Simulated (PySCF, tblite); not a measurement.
**C₄H₉BrOSi₂: geometry, infrared bands and NMR shifts**

What infrared bands and NMR shifts should C₄H₉BrOSi₂ (`OCCC1=C(Br)[SiH2][SiH2]1`) show?

Computed with tblite 0.8.0 and PySCF 2.14.0, with density-fitted response routines of our own, on a single molecule in the gas phase. Atoms count from 0, in the outputs and in this text.

## (1) The molecule as given

17 atoms, charge 0, multiplicity 1; geometry from: force field or distance geometry start.

Bonds of the start (Å): O0–C1 1.40, C1–C2 1.48, C2–C3 1.52, C3–C4 1.28, C4–Br5 1.99, C4–Si6 1.81, Si6–Si7 2.13, Si7–C3 1.81, O0–H8 0.99, C1–H9 1.12, C1–H10 1.12, C2–H11 1.13, C2–H12 1.11, Si6–H13 1.49, Si6–H14 1.48, Si7–H15 1.48, Si7–H16 1.48.

## (2) Geometry optimisation with GFN2-xTB

What the job is given:

```
{"job": {"kind": "relax", "xc": "GFN2-xTB", "basis": "xTB"}, "charge": 0, "multiplicity": 1}
O     -2.253300     1.041300    -0.611200
C     -2.200100    -0.232800    -0.043800
C     -0.950300    -0.934800    -0.429500
C      0.330500    -0.241500    -0.002900
C      0.557500     0.768800     0.742000
Br    -0.779100     1.932600     1.636800
Si     2.352000     0.999400     0.801000
Si     2.027300    -0.722200    -0.403600
H     -2.548100     0.960500    -1.548800
H     -2.261400    -0.152900     1.073600
H     -3.094400    -0.823300    -0.354000
H     -0.941400    -1.952300     0.061100
H     -0.869200    -1.143200    -1.516500
H      2.895200     0.829500     2.172700
H      2.860100     2.218600     0.134800
H      2.429500    -0.477700    -1.803400
H      2.438400    -2.058000     0.081800
```

On the command line:

```
$ OMP_NUM_THREADS=1 python probes_run.py task.json out
```

This one command runs all jobs of the session in turn.

Log:

```text
step      E/eV     max force
  0    -670.61877    6.034
  1    -671.27700    3.706
  2    -671.41447    0.710
  3    -671.45081    0.572
  4    -671.51376    0.522
  5    -671.54213    0.460
  6    -671.57188    0.455
  7    -671.60093    0.430
  8    -671.63130    0.422
  9    -671.65534    0.502
 10    -671.67460    0.340
 11    -671.68624    0.217
 12    -671.69136    0.166
 13    -671.69456    0.173
 14    -671.69750    0.165
 15    -671.70015    0.146
 16    -671.70225    0.100
 17    -671.70384    0.103
 18    -671.70523    0.109
 19    -671.70651    0.084
 20    -671.70768    0.075
 21    -671.70893    0.118
 22    -671.71049    0.128
 23    -671.71233    0.141
 24    -671.71401    0.121
 25    -671.71520    0.074
 26    -671.71602    0.079
 27    -671.71670    0.086
 28    -671.71725    0.070
 29    -671.71760    0.048
 30    -671.71784    0.045
 31    -671.71802    0.034
 32    -671.71818    0.034
 33    -671.71832    0.026
 34    -671.71842    0.026
 35    -671.71849    0.028
 36    -671.71854    0.019
 37    -671.71858    0.015
 38    -671.71862    0.017
 39    -671.71866    0.022
 40    -671.71872    0.028
 41    -671.71878    0.025
 42    -671.71888    0.031
 43    -671.71901    0.037
 44    -671.71917    0.039
 45    -671.71933    0.032
 46    -671.71947    0.032
 47    -671.71962    0.035
 48    -671.71987    0.050
 49    -671.72023    0.067
 50    -671.72064    0.061
 51    -671.72099    0.046
 52    -671.72131    0.054
 53    -671.72174    0.066
 54    -671.72241    0.088
 55    -671.72339    0.085
 56    -671.72460    0.096
 57    -671.72597    0.076
 58    -671.72743    0.105
 59    -671.72897    0.122
 60    -671.72284    0.289
 61    -671.73101    0.092
 62    -671.73205    0.092
 63    -671.73014    0.436
 64    -671.73715    0.141
 65    -671.73943    0.150
 66    -671.74463    0.467
 67    -671.75144    0.185
 68    -671.75807    0.140
 69    -671.76817    0.312
 70    -671.77421    0.177
 71    -671.78024    0.219
 72    -671.78752    0.252
 73    -671.79477    0.255
 74    -671.80059    0.252
 75    -671.80625    0.218
 76    -671.81004    0.139
 77    -671.81392    0.163
 78    -671.81719    0.152
 79    -671.82268    0.206
 80    -671.82736    0.178
 81    -671.83119    0.137
 82    -671.83450    0.179
 83    -671.83753    0.157
 84    -671.84096    0.180
 85    -671.84410    0.139
 86    -671.84758    0.151
 87    -671.85157    0.163
 88    -671.85705    0.221
 89    -671.86202    0.248
 90    -671.86717    0.203
 91    -671.87071    0.149
 92    -671.87531    0.119
 93    -671.87968    0.166
 94    -671.88230    0.151
 95    -671.88428    0.163
 96    -671.88595    0.155
 97    -671.88818    0.159
 98    -671.89081    0.168
 99    -671.89493    0.188
100    -671.89958    0.159
101    -671.90313    0.176
102    -671.90709    0.146
103    -671.91039    0.117
104    -671.91347    0.152
105    -671.91672    0.210
106    -671.92038    0.196
107    -671.92438    0.157
108    -671.92763    0.143
109    -671.93065    0.106
110    -671.93240    0.091
111    -671.93499    0.095
112    -671.93707    0.109
113    -671.93901    0.122
114    -671.94087    0.116
115    -671.94319    0.099
116    -671.94476    0.120
117    -671.94642    0.122
118    -671.94808    0.117
119    -671.95097    0.082
120    -671.95197    0.073
121    -671.95314    0.065
122    -671.95386    0.059
123    -671.95461    0.068
124    -671.95580    0.088
125    -671.95732    0.090
126    -671.95893    0.102
127    -671.96019    0.056
128    -671.96102    0.059
129    -671.96152    0.048
130    -671.96198    0.051
131    -671.96230    0.055
132    -671.96259    0.051
133    -671.96295    0.052
134    -671.96346    0.082
135    -671.96410    0.108
136    -671.96485    0.122
137    -671.96567    0.129
138    -671.96675    0.117
139    -671.96795    0.152
140    -671.96972    0.134
141    -671.97143    0.147
142    -671.97389    0.127
143    -671.97544    0.106
144    -671.97775    0.174
145    -671.97592    0.377
146    -671.98170    0.219
147    -671.98387    0.146
148    -671.98722    0.261
149    -671.99059    0.203
150    -671.99479    0.196
151    -671.99914    0.147
152    -672.00312    0.189
153    -672.00608    0.280
154    -672.00719    0.238
155    -672.01301    0.196
156    -672.01618    0.092
157    -672.02114    0.148
158    -672.02348    0.223
159    -672.02607    0.213
160    -672.02852    0.164
161    -672.03112    0.148
162    -672.03443    0.167
163    -672.03796    0.243
164    -672.04092    0.226
165    -672.04405    0.120
166    -672.04611    0.078
167    -672.04800    0.120
168    -672.04887    0.097
169    -672.04995    0.089
170    -672.05141    0.073
171    -672.05220    0.067
172    -672.05300    0.080
173    -672.05387    0.076
174    -672.05460    0.060
175    -672.05527    0.057
176    -672.05587    0.068
177    -672.05645    0.060
178    -672.05703    0.064
179    -672.05756    0.054
180    -672.05799    0.042
181    -672.05827    0.033
182    -672.05843    0.031
183    -672.05856    0.029
184    -672.05873    0.033
185    -672.05890    0.034
186    -672.05905    0.032
187    -672.05918    0.032
188    -672.05931    0.031
189    -672.05941    0.020
190    -672.05947    0.015
191    -672.05950    0.010
192    -672.05952    0.008
```

The steps of the relaxation: (not every step is listed)

```
step  energy from step 0 (eV)  largest force (eV/Å)
   0                   0.0000                6.0336
   1                  -0.6582                3.7062
   2                  -0.7957                0.7102
   3                  -0.8320                0.5715
   4                  -0.8950                0.5219
   5                  -0.9234                0.4598
   6                  -0.9531                0.4555
   7                  -0.9822                0.4302
   8                  -1.0125                0.4225
  25                  -1.0964                0.0736
  42                  -1.1001                0.0309
  59                  -1.1102                0.1217
  76                  -1.1913                0.1388
  93                  -1.2609                0.1656
 110                  -1.3136                0.0905
 127                  -1.3414                0.0565
 144                  -1.3590                0.1737
 161                  -1.4123                0.1481
 178                  -1.4383                0.0641
 187                  -1.4404                0.0324
 188                  -1.4405                0.0305
 189                  -1.4406                0.0201
 190                  -1.4407                0.0153
 191                  -1.4407                0.0100
 192                  -1.4407                0.0082
```

Distances of close pairs at the start and the end, largest changes first:

```
   bond  before (Å)  after (Å)  change (Å)
Si6–Si7       2.126      2.352      +0.226
 C4–Si6       1.810      1.912      +0.102
 C3–Si7       1.809      1.909      +0.100
  C3–C4       1.276      1.335      +0.059
 C4–Br5       1.985      1.926      -0.059
  C1–C2       1.484      1.529      +0.045
 C2–H11       1.130      1.093      -0.036
  C2–C3       1.518      1.488      -0.030
```

The end geometry stands in the next job.

## (3) Harmonic vibrations with GFN2-xTB

What the job is given:

```
{"job": {"kind": "ir", "xc": "GFN2-xTB", "basis": "xTB"}, "charge": 0, "multiplicity": 1}
O     -1.048814    -0.699977    -1.976050
C     -1.907665    -0.309553    -0.927026
C     -1.294642    -0.615158     0.440067
C      0.070383    -0.027237     0.502510
C      0.754165     0.410799     1.562150
Br     0.071432     0.359314     3.362535
Si     2.435447     1.056461     0.919665
Si     1.249710     0.295053    -0.963553
H     -0.928644    -1.655391    -1.935888
H     -2.033777     0.769235    -1.042130
H     -2.888614    -0.790954    -1.031882
H     -1.935637    -0.222432     1.233786
H     -1.227783    -1.702365     0.573570
H      3.546527     0.329974     1.546305
H      2.614346     2.464490     1.293549
H      0.801252     1.278688    -1.944312
H      1.715314    -0.928916    -1.623205
```

Log:

```text
mode    cm-1     km/mol
  1      60.9      1.66
  2      97.8      0.35
  3     115.0     22.20
  4     148.0     27.48
  5     170.2      3.10
  6     212.7      0.42
  7     249.9      3.76
  8     318.9      2.61
  9     337.8     15.11
 10     388.8      1.36
 11     389.8     47.33
 12     427.6     28.72
 13     453.5     80.85
 14     454.7    120.43
 15     520.6     25.64
 16     546.8     14.32
 17     564.2    189.75
 18     586.7     55.79
 19     643.9    163.46
 20     684.0    197.26
 21     760.8    348.46
 22     802.8    105.39
 23     854.0     51.52
 24     881.0     44.68
 25     960.0     38.81
 26    1000.8     38.10
 27    1094.7     15.68
 28    1109.8     34.90
 29    1142.2     93.79
 30    1212.7      5.28
 31    1291.5     15.04
 32    1310.6     13.59
 33    1341.7     32.29
 34    1456.7      1.12
 35    1478.4      2.17
 36    1604.0     67.11
 37    2183.8     68.41
 38    2200.5    532.42
 39    2211.0    245.50
 40    2258.8    374.95
 41    2901.0     70.98
 42    2908.7     33.29
 43    2962.1     31.06
 44    2989.7     24.07
 45    3536.4     14.26
```

The strongest bands and the atoms that carry them (share of the mass-weighted mode):

```
cm⁻¹  km/mol                                   atoms
 455   120.4                       H8 30 %, Si6 18 %
 564   189.8  H14 29 %, H13 25 %, H16 23 %, H15 10 %
 644   163.5    H16 21 %, H15 18 %, C4 16 %, C3 13 %
 684   197.3   C3 17 %, Si7 14 %, H16 14 %, H15 13 %
 761   348.5                      H16 43 %, H15 42 %
2200   532.4                      H16 60 %, H13 33 %
2211   245.5                      H14 60 %, H13 31 %
2259   374.9                                H15 95 %
```

## (4) Nuclear shieldings: PBE0/pcSseg-1

Same as in step 3 but for these lines:

```diff
@@ -1,2 +1,2 @@
-{"job": {"kind": "ir", "xc": "GFN2-xTB", "basis": "xTB"}, "charge": 0, "multiplicity": 1}
+{"job": {"kind": "nmr", "xc": "PBE0", "basis": "pcSseg-1"}, "charge": 0, "multiplicity": 1}
 O     -1.048814    -0.699977    -1.976050
```

With the program's defaults for keys left out, this is: GIAO PBE0/pcSseg-1 NMR shielding, non-relativistic, gas phase.

Log:

```text
coarse grid: 68304 points
cycle   1  E = -3384.9541506121  dE = -3.014e-01  |g| = 9.077e-01  |ddm| = 3.997e+00
cycle   2  E = -3384.8902786320  dE =  6.387e-02  |g| = 9.177e-01  |ddm| = 1.266e+00
cycle   3  E = -3385.0210935211  dE = -1.308e-01  |g| = 2.572e-01  |ddm| = 1.018e+00
cycle   4  E = -3385.0333123974  dE = -1.222e-02  |g| = 5.796e-02  |ddm| = 2.830e-01
cycle   5  E = -3385.0338812892  dE = -5.689e-04  |g| = 3.088e-02  |ddm| = 8.606e-02
cycle   6  E = -3385.0341088212  dE = -2.275e-04  |g| = 4.559e-03  |ddm| = 2.971e-02
cycle   7  E = -3385.0341133503  dE = -4.529e-06  |g| = 1.539e-03  |ddm| = 6.400e-03
final grid: 141320 points
cycle   8  E = -3385.0340988738  dE =  4.596e-07  |g| = 2.072e-03  |ddm| = 4.458e-03
cycle   9  E = -3385.0340973709  dE =  1.503e-06  |g| = 3.152e-03  |ddm| = 5.916e-03
cycle  10  E = -3385.0340999242  dE = -2.553e-06  |g| = 3.686e-04  |ddm| = 3.739e-03
cycle  11  E = -3385.0340999594  dE = -3.515e-08  |g| = 4.306e-05  |ddm| = 3.587e-04
cycle  12  E = -3385.0340999599  dE = -4.893e-10  |g| = 1.042e-05  |ddm| = 5.912e-05
converged SCF energy = -3385.0340999599

GIAO shielding tensors (ppm)
atom      isotropic    diamagn.    paramagn.     s11        s22        s33       span
  0 O      277.322     392.131    -114.809    235.251    268.362    328.354     93.103
  1 C      121.096     243.778    -122.682     91.057    115.244    156.987     65.930
  2 C      145.293     246.859    -101.566    135.424    143.844    156.611     21.187
  3 C       11.237     264.312    -253.075    -89.339      1.940    121.110    210.449
  4 C       26.126     255.607    -229.481    -64.045     40.676    101.748    165.792
  5 Br    1931.845    3123.607   -1191.762   1208.879   1866.503   2720.154   1511.275
  6 Si     389.847     880.693    -490.847    336.515    366.203    466.821    130.305
  7 Si     420.590     880.382    -459.792    391.763    413.422    456.587     64.824
  8 H       31.427      32.587      -1.159     24.291     28.026     41.964     17.673
  9 H       27.956      29.560      -1.604     23.936     27.531     32.400      8.464
 10 H       27.430      27.876      -0.446     21.929     27.128     33.232     11.303
 11 H       28.850      30.339      -1.489     23.714     29.918     32.917      9.203
 12 H       29.466      30.579      -1.113     25.619     28.761     34.018      8.398
 13 H       26.987      29.007      -2.020     23.872     25.303     31.785      7.913
 14 H       26.874      28.981      -2.107     23.723     25.306     31.594      7.871
 15 H       26.782      28.995      -2.213     22.959     26.065     31.323      8.364
 16 H       26.940      29.456      -2.516     23.347     26.045     31.427      8.080
```

Wall time 87 s (1 thread of Arm Neoverse N1, shared host); peak memory 0.93 GiB.

Shifts follow as δ = σ(reference) − σ, with reference shieldings (ppm) from runs at the same level and on the same kind of geometry: 1H TMS 31.72, 13C TMS 186.9, 29Si TMS 349.2, 17O H2O 336.1, 79Br HBr 2622. The references are single molecules in the gas phase, so shifts against H2O, NH3, PH3, H3PO4 or CFCl3 are not on the usual liquid scales and can be off by tens of ppm. Atoms listed in one row are averaged.

```
   atoms                                                  environment  σ (ppm)  δ (ppm)  δ scaled to CDCl3
      C3                              fully substituted alkene carbon     11.2    175.7              169.6
      C4                              fully substituted alkene carbon     26.1    160.8              140.2
      C1                                          sp3 CH2 bonded to O    121.1     65.8               62.3
      C2                                              allylic sp3 CH2    145.3     41.6               38.7
H15, H16  hydrogen on a silicon bonded to C, Si, in a 4-membered ring    26.86     4.86                  –
H13, H14  hydrogen on a silicon bonded to C, Si, in a 4-membered ring    26.93     4.79                  –
 H9, H10                           hydrogen on an sp3 CH2 bonded to O    27.69     4.02               3.90
H11, H12                               hydrogen on an allylic sp3 CH2    29.16     2.56               2.52
      H8                                hydrogen on an alcohol oxygen    31.43     0.29                  –
      O0                                               alcohol oxygen    277.3     58.8                  –
     Br5                                          bromine bonded to C     1932      690                  –
     Si6           silicon bonded to C, Si, 2 H, in a 4-membered ring    389.8    -40.7                  –
     Si7           silicon bonded to C, Si, 2 H, in a 4-membered ring    420.6    -71.4                  –
```

The scaled column applies a straight-line fit of computed shieldings to shifts measured in CDCl3, with any fitted terms for Cl, Br or S neighbours (root-mean-square error 0.16 ppm for H, 1.9 ppm for C).

The run also stored atomic charges by several schemes (e):

```
atoms  Mulliken    IAO  Hirshfeld  ESP fit
   O0     -0.45  -0.53      -0.18    -0.61
   C1      0.06  -0.05       0.01     0.21
   C2     -0.15  -0.29      -0.08    -0.19
   C3     -0.40  -0.24      -0.09     0.16
   C4     -0.30  -0.31      -0.10    -0.33
  Br5     -0.15  -0.03      -0.05    -0.04
  Si6      0.41   0.42       0.22     0.19
  Si7      0.43   0.49       0.23     0.13
```

Mayer bond orders: O0–C1 0.91, C1–C2 1.04, C2–C3 0.98, C3–C4 1.81, C4–Br5 1.00, C4–Si6 0.82, Si6–Si7 0.88, Si7–C3 0.82.

Ring of atoms C3, C4, Si6, Si7: NICS(0) -1.8, NICS(1) -3.2, NICS(1)zz 3.6 ppm (means of both faces).

## (5) What came out

| quantity | value |
| --- | --- |
| strongest single infrared mode (GFN2-xTB) | 2200 cm⁻¹, 532 km/mol |
| zero-point energy (GFN2-xTB) | 71.2 kcal/mol |
| 13C shifts against TMS (PBE0/pcSseg-1) | 175.7, 160.8, 65.8, 41.6 ppm |
| 1H shifts against TMS (PBE0/pcSseg-1, means over atoms taken as alike) | 4.86, 4.79, 4.02, 2.56, 0.29 ppm |
| 17O shifts against H2O (PBE0/pcSseg-1) | 58.8 ppm |
| 79Br shifts against HBr (PBE0/pcSseg-1) | 690 ppm |
| 29Si shifts against TMS (PBE0/pcSseg-1) | -40.7, -71.4 ppm |

What this shows: Relaxing lowered the energy by 1.441 eV in 192 steps; the close pair that moved most is Si6–Si7, from 2.126 to 2.352 Å. No mode is imaginary among the 45: a minimum at this level. The strongest single mode, at 2200 cm⁻¹, moves mainly H16 and H13. Unscaled tight-binding wavenumbers are off by several per cent, some by more. Its intensities can rank the bands wrongly. C4 stands next to heavy halogen, whose spin-orbit shielding this run leaves out, so the computed shift lies too far downfield, most of all for carbon beside Br or I. At PBE0/pcSseg-1: Shielding is most anisotropic at Br5 (span 1511 ppm, paramagnetic term -1192 ppm). Spin-orbit coupling is left out, which matters for shieldings and couplings at and beside the heavy atoms.
